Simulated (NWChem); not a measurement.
```tsv
	SMILES	formula	geometry optimised at
A	Cl[Si]Cl	SiCl2, singlet	PBE0-D3(BJ)/def2-TZVP
B	c1cnc[nH]1	C3H4N2	B3LYP/6-31G* (spherical d)
C	[SiH][SiH3]	Si2H4, singlet	PBE0/def2-SVP
D	BrBr	Br2	PBE0/def2-SVP
```

### Question
Rank by dipole moment, lowest first, as NWChem gives it at B3LYP/def2-TZVP.

### Answer
D (0.00 D), C (0.28 D), A (0.95 D), B (3.76 D)
